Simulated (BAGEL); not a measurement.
# BH2O2F (SMILES OB(O)F), step by step

Aim: a single-point energy (HF/6-31G*), then a single-point energy (NEVPT2(2,2)/6-31G*), then a single-point energy (CASPT2(2,2)/6-31G*) of BH2O2F. 

The results are computed with BAGEL 1.2.2.

1 further run of the same task is left out (set aside as unsound or not needed).

## 1. The molecule

BH2O2F has 6 atoms, charge 0, and is taken as a singlet. As SMILES, `OB(O)F`. The O1–H5 distance was set to 1.824 Å, away from the relaxed value. At this shape a bond of the SMILES string is far longer than usual.

Bond lengths: O1–B2 1.360 Å, B2–O3 1.352 Å, B2–F4 1.333 Å, O3–H6 0.960 Å. Angles: O1–B2–O3 121.6°, O1–B2–F4 120.5°, O3–B2–F4 117.9°, B2–O3–H6 112.5°.

## 2. The energy at HF/6-31G(d) (density fitting with svp-jkfit, spherical functions) (run 1)

File job.json:

```json
{ "bagel": [

{
  "title": "molecule",
  "basis": "6-31gs.json",
  "df_basis": "svp-jkfit",
  "angstrom": true,
  "geometry": [
    { "atom": "O", "xyz": [    0.171747,    0.885412,    0.354899 ] },
    { "atom": "B", "xyz": [    0.625447,   -0.393088,    0.456799 ] },
    { "atom": "O", "xyz": [    1.638647,   -0.720788,    1.289399 ] },
    { "atom": "F", "xyz": [    0.076147,   -1.366188,   -0.269901 ] },
    { "atom": "H", "xyz": [   -1.198900,    1.066100,   -0.834300 ] },
    { "atom": "H", "xyz": [    1.975247,    0.036612,    1.773299 ] }
  ]
},
{ "title": "hf" },
{ "title": "print", "file": "orbitals.molden", "orbitals": true }

]}
```

The basis set 6-31G* is read from a file made from the Basis Set Exchange's data (not shown).

The run is started by

```bash
$ BAGEL_NUM_THREADS=1 BAGEL job.json > job.out
```

What it wrote:

```text
* using 1 threads per process

  ===============================================================
  ===============================================================

  *** Geometry ***

  { "atom" : "O", "xyz" : [      0.324555,      1.673186,      0.670662 ] },
  { "atom" : "B", "xyz" : [      1.181924,     -0.742829,      0.863225 ] },
  { "atom" : "O", "xyz" : [      3.096594,     -1.362092,      2.436611 ] },
  { "atom" : "F", "xyz" : [      0.143897,     -2.581721,     -0.510039 ] },
  { "atom" : "H", "xyz" : [     -2.265593,      2.014637,     -1.576599 ] },
  { "atom" : "H", "xyz" : [      3.732676,      0.069187,      3.351049 ] },

  Number of auxiliary basis functions:      342

  Since a DF basis is specified, we compute 2- and 3-index integrals:
    o Being stored without compression. Storage requirement is 0.010 GB

  Number of basis functions:       60
  Number of electrons      :       32

    * METHOD: MOLECULE                             0.10

  *** RHF ***

  === Nuclear Repulsion ===
   111.4847386867

      * DIIS with orbital gradients will be used.

  === RHF iteration (6-31gs.json) ===
      0       -274.61666395          0.03439328           0.02
      1       -274.77401597          0.02926115           0.02
      2       -274.98286112          0.00420731           0.02
      3       -274.98789925          0.00198177           0.02
      4       -274.98929173          0.00036631           0.02
      5       -274.98939472          0.00013820           0.02
      6       -274.98940729          0.00006483           0.02
      7       -274.98940956          0.00001949           0.02
      8       -274.98940992          0.00000939           0.02
      9       -274.98941003          0.00000555           0.02
     10       -274.98941006          0.00000258           0.02
     11       -274.98941006          0.00000090           0.02
     12       -274.98941007          0.00000038           0.02
     13       -274.98941007          0.00000016           0.02
     14       -274.98941007          0.00000006           0.02
     15       -274.98941007          0.00000002           0.02
     16       -274.98941007          0.00000002           0.02
     17       -274.98941007          0.00000001           0.02
    * SCF iteration converged.

    * Permanent dipole moment:
           (    0.463240,    -0.837036,     0.216334) a.u.

    * METHOD: HF                                   0.44

    * METHOD: PRINT                                0.01

  ===============================================================
```

Run time: 0.69 s. Hardware: 1 thread of Arm Neoverse V1, shared host; peak memory 0.15 GiB.

## 3. A single-point energy at NEVPT2(2,2)/6-31G(d) (density fitting with svp-jkfit, spherical functions) (run 2)

File calc.json:

```json
{ "bagel" : [

{
  "title" : "molecule",
  "basis" : "6-31gs.json",
  "df_basis" : "svp-jkfit",
  "angstrom" : "true",
  "geometry" : [
    { "atom" : "O", "xyz" : [       0.171747,       0.885412,       0.354899 ] },
    { "atom" : "B", "xyz" : [       0.625447,      -0.393088,       0.456799 ] },
    { "atom" : "O", "xyz" : [       1.638647,      -0.720788,       1.289399 ] },
    { "atom" : "F", "xyz" : [       0.076147,      -1.366188,      -0.269901 ] },
    { "atom" : "H", "xyz" : [      -1.198900,       1.066100,      -0.834300 ] },
    { "atom" : "H", "xyz" : [       1.975247,       0.036612,       1.773299 ] }
  ]
},

{
  "title" : "hf"
},

{
  "title" : "casscf",
  "nstate" : 1,
  "nact" : 2,
  "nclosed" : 15,
  "active" : [16, 17],
  "maxiter" : 200,
  "natocc" : "true"
},

{
  "title" : "nevpt2",
  "nstate" : 1,
  "nact" : 2,
  "nclosed" : 15,
  "active" : [16, 17],
  "maxiter" : 200,
  "natocc" : "true",
  "ncore" : 4
},

{
  "title" : "print",
  "file" : "orbitals.molden",
  "orbitals" : "true"
}

]}
```

The basis set 6-31G* is read from a file made from the Basis Set Exchange's data (not shown).

The run is started by

```bash
$ BAGEL_NUM_THREADS=1 BAGEL calc.json > calc.out
```

What it wrote:

```text
* using 1 threads per process

  ===============================================================
  ===============================================================

  *** Geometry ***

  { "atom" : "O", "xyz" : [      0.324555,      1.673186,      0.670662 ] },
  { "atom" : "B", "xyz" : [      1.181924,     -0.742829,      0.863225 ] },
  { "atom" : "O", "xyz" : [      3.096594,     -1.362092,      2.436611 ] },
  { "atom" : "F", "xyz" : [      0.143897,     -2.581721,     -0.510039 ] },
  { "atom" : "H", "xyz" : [     -2.265593,      2.014637,     -1.576599 ] },
  { "atom" : "H", "xyz" : [      3.732676,      0.069187,      3.351049 ] },

  Number of auxiliary basis functions:      342

[... 21 lines left out ...]
    * SCF iteration converged.
[... 1 line left out ...]
    * Permanent dipole moment:
[... 27 lines left out ...]
    * Second-order optimization converged. *
[... 1 line left out ...]
     guess   0:   closed 1.                   open ..

  === FCI iteration ===

      0  0      -274.97878251     1.09e-01      0.00
      1  0      -275.06265626     3.17e-02      0.00
      2  0 *    -275.07191907     3.55e-16      0.00

     * ci vector, state   0, <S^2> = 0.0000
       2.     0.9178167928
       .2    -0.3970042000

    * METHOD: CASSCF                               1.51

    * freezing 4 orbitals

  === DF-NEVPT2 calculation ===

    * 3-index integral transformation done
    * assembly done

      NEVPT2 correlation energy:   -0.5614963880      0.08

          (+0)     -0.4927655926
          (+0)'    -0.0192961401
          (+1)     -0.0112397731
          (+1)'    -0.0000000000
          (+2)     -0.0003756926
          (-1)     -0.0363429136
          (-1)'     0.0000000000
          (-2)     -0.0014762761

      NEVPT2 total energy:       -275.6334154593

    * METHOD: NEVPT2                               0.12

    * METHOD: PRINT                                0.01

  ===============================================================
```

It took 2.3 s on 1 thread of Arm Neoverse V1, shared host; peak memory 0.15 GiB.

## 4. The energy at CASPT2(2,2)/6-31G(d) (density fitting with svp-jkfit, spherical functions) (run 3)

File input.json:

```json
{ "bagel": [

{
  "title": "molecule",
  "basis": "6-31gs.json",
  "df_basis": "svp-jkfit",
  "angstrom": true,
  "geometry": [
    { "atom": "O", "xyz": [       0.171747,       0.885412,       0.354899 ] },
    { "atom": "B", "xyz": [       0.625447,      -0.393088,       0.456799 ] },
    { "atom": "O", "xyz": [       1.638647,      -0.720788,       1.289399 ] },
    { "atom": "F", "xyz": [       0.076147,      -1.366188,      -0.269901 ] },
    { "atom": "H", "xyz": [      -1.198900,       1.066100,      -0.834300 ] },
    { "atom": "H", "xyz": [       1.975247,       0.036612,       1.773299 ] }
  ]
},

{
  "title": "hf"
},

{
  "title": "casscf",
  "nstate": 1,
  "nact": 2,
  "nclosed": 15,
  "active": [16, 17],
  "maxiter": 200,
  "natocc": true
},

{
  "title": "print",
  "file": "orbitals.molden",
  "orbitals": true
},

{
  "title": "smith",
  "method": "caspt2",
  "ms": true,
  "xms": true,
  "sssr": true,
  "shift": 0.2,
  "shift_imag": true,
  "ncore": 4
}

]}
```

The basis set 6-31G* is read from a file made from the Basis Set Exchange's data (not shown).

The run is started by

```bash
$ BAGEL_NUM_THREADS=1 BAGEL input.json > input.out
```

What it wrote:

```text
* using 1 threads per process

  ===============================================================
  ===============================================================

  *** Geometry ***

  { "atom" : "O", "xyz" : [      0.324555,      1.673186,      0.670662 ] },
  { "atom" : "B", "xyz" : [      1.181924,     -0.742829,      0.863225 ] },
  { "atom" : "O", "xyz" : [      3.096594,     -1.362092,      2.436611 ] },
  { "atom" : "F", "xyz" : [      0.143897,     -2.581721,     -0.510039 ] },
  { "atom" : "H", "xyz" : [     -2.265593,      2.014637,     -1.576599 ] },
  { "atom" : "H", "xyz" : [      3.732676,      0.069187,      3.351049 ] },

  Number of auxiliary basis functions:      342

[... 21 lines left out ...]
    * SCF iteration converged.
[... 1 line left out ...]
    * Permanent dipole moment:
[... 27 lines left out ...]
    * Second-order optimization converged. *
[... 9 lines left out ...]
     * ci vector, state   0, <S^2> = 0.0000
[... 16 lines left out ...]
    * Zeroth order energy : state  0       -0.7111901801
[... 4 lines left out ...]
       #      aibj      arbs      arbi      airj      risj      airs      arst      rist         Etot      error   time
[... 2 lines left out ...]
       0  -0.49163  -0.00181  -0.03837  -0.01217  -0.00051  -0.01937  -0.00000  -0.00000   -0.5638650  0.0010155   0.05
       1  -0.49169  -0.00182  -0.03845  -0.01221  -0.00052  -0.01949  -0.00000  -0.00000   -0.5641735  0.0000863   0.05
       2  -0.49169  -0.00182  -0.03845  -0.01221  -0.00052  -0.01949  -0.00000  -0.00000   -0.5641763  0.0000123   0.05
       3  -0.49169  -0.00182  -0.03845  -0.01221  -0.00052  -0.01949  -0.00000  -0.00000   -0.5641764  0.0000021   0.05
       4  -0.49169  -0.00182  -0.03845  -0.01221  -0.00052  -0.01949   0.00000  -0.00000   -0.5641764  0.0000003   0.05

      ------------------------------------------------------------------------------------------------------------------

    * CASPT2 energy : state  0     -275.6379039108
        w/o shift correction       -275.6360954433
        reference weight              0.8707985263

    * METHOD: SMITH                                0.36

  ===============================================================
```

Wall time 2.6 s (1 thread of Arm Neoverse V1, shared host); peak memory 0.15 GiB.

## 5. What came out

| quantity | value |
| --- | --- |
| run 1, HF/6-31G*: total energy | -274.98941 Eh |
| run 1, HF/6-31G*: dipole moment | 2.49 D |
| run 1, HF/6-31G*: HOMO energy | -12.61 eV |
| run 1, HF/6-31G*: LUMO energy | -0.71 eV |
| run 1, HF/6-31G*: HOMO–LUMO gap | 11.89 eV |
| run 2, NEVPT2(2,2)/6-31G*: total energy | -275.63342 Eh |
| run 3, CASPT2(2,2)/6-31G*: total energy | -275.63790 Eh |
